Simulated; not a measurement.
# KCaI3: a trial structure relaxed

Where does KCaI3 go from the start given, tetragonal perovskite type (P4mm, No. 99)?

Computed with an electronic-structure code (DFT PBE, scalar-relativistic, plane waves, PAW, unless a step's input says otherwise).

1 further run of the same task is left out (it didn't finish).

## (1) The structure to begin with

The structure is tetragonal, space group P4mm (No. 99). The conventional cell has a = 5.720 Å, b = 5.720 Å, c = 5.791 Å, α = 90.00°, β = 90.00°, γ = 90.00°. Around K (site symmetry 4mm) lie 12 I at 4.01 to 4.13 Å. Ca (site symmetry 4mm) has 5 I at 2.66 to 2.87 Å in its first shell of neighbours. I (site symmetry 4mm) has 1 Ca at 2.66 Å in its first shell of neighbours. Around I (site symmetry 2mm) lie 2 Ca at 2.87 Å and 4 K at 4.01 to 4.13 Å.

Coordinates:

```xyz
5
Lattice="5.7197 0.0000 0.0000 0.0000 5.7197 0.0000 0.0000 0.0000 5.7913" Properties=species:S:1:pos:R:3 pbc="T T T"
K     0.0000    0.0000    0.0000
Ca    2.8598    2.8598    2.9825
I     2.8598    2.8598    5.6465
I     0.0000    2.8598    2.8088
I     2.8598    0.0000    2.8088
```

## (2) Probe: one point at the start

Contents of input.yaml:

```yaml
crystal:
  lattice:
    - [5.7196582219, 0.0, 0.0]
    - [0.0, 5.7196582219, 0.0]
    - [0.0, 0.0, 5.7913331369]
  atoms:
    - { symbol: K, position: [0.0, 0.0, 0.0] }
    - { symbol: Ca, position: [0.5, 0.5, 0.515] }
    - { symbol: I, position: [0.5, 0.5, 0.975] }
    - { symbol: I, position: [0.0, 0.5, 0.485] }
    - { symbol: I, position: [0.5, 0.0, 0.485] }
basis:
  ecutwfc: 420
kpoints:
  mp_grid: { grid: [4, 4, 4] }
hamiltonian:
  xc: pbe
scf:
  occupations: { method: gaussian, width: 0.1 }
  lower_state_search: "off"
output:
  forces: true
  stress: true
  eigenvalues: true
```

Run with:

```
$ dft run input.yaml --threads 1 --pin off --max-ram 2560MiB --backend cpu --events-out ev --progress --plain --runs-dir out
```

Log (excerpt; [...] marks lines left out):

```text
[...]
SCF converged after 8 iterations
Free energy (F): -25900.063913 eV
[...]
E sigma→0 (E₀):  -25900.063913 eV
Fermi energy:    6.540266 eV
[...]
--- Forces (eV/Å), atoms counted from 1 ---
  atom   1  K      0.00000000    -0.00000000     0.00663073
  atom   2  Ca    -0.00000000    -0.00000000    -1.73480962
  atom   3  I      0.00000000    -0.00000000     2.06645558
  atom   4  I     -0.00000000    -0.00000000    -0.16912002
  atom   5  I     -0.00000000     0.00000000    -0.16912002
[...]
--- Stress (GPa, compression-positive) ---
        5.539206       0.000000       0.000000
        0.000000       5.539206       0.000000
        0.000000       0.000000       6.553416
  P = ⅓ Tr σ = 5.8773 GPa (58.773 kbar)
--- Band table (eV; the first three rows and the last of 18) ---
[...]
```

Wall time 16 s (1 thread of Arm Neoverse V1, shared host); peak memory 0.41 GiB.

Read-out: pressure 5.9 GPa, largest force 2.07 eV/Å, gap on this mesh 3.25 eV. With stress or forces this large, a rough relaxation on a coarse mesh goes ahead of the careful one.

(Part 1 of 3 ends here.)
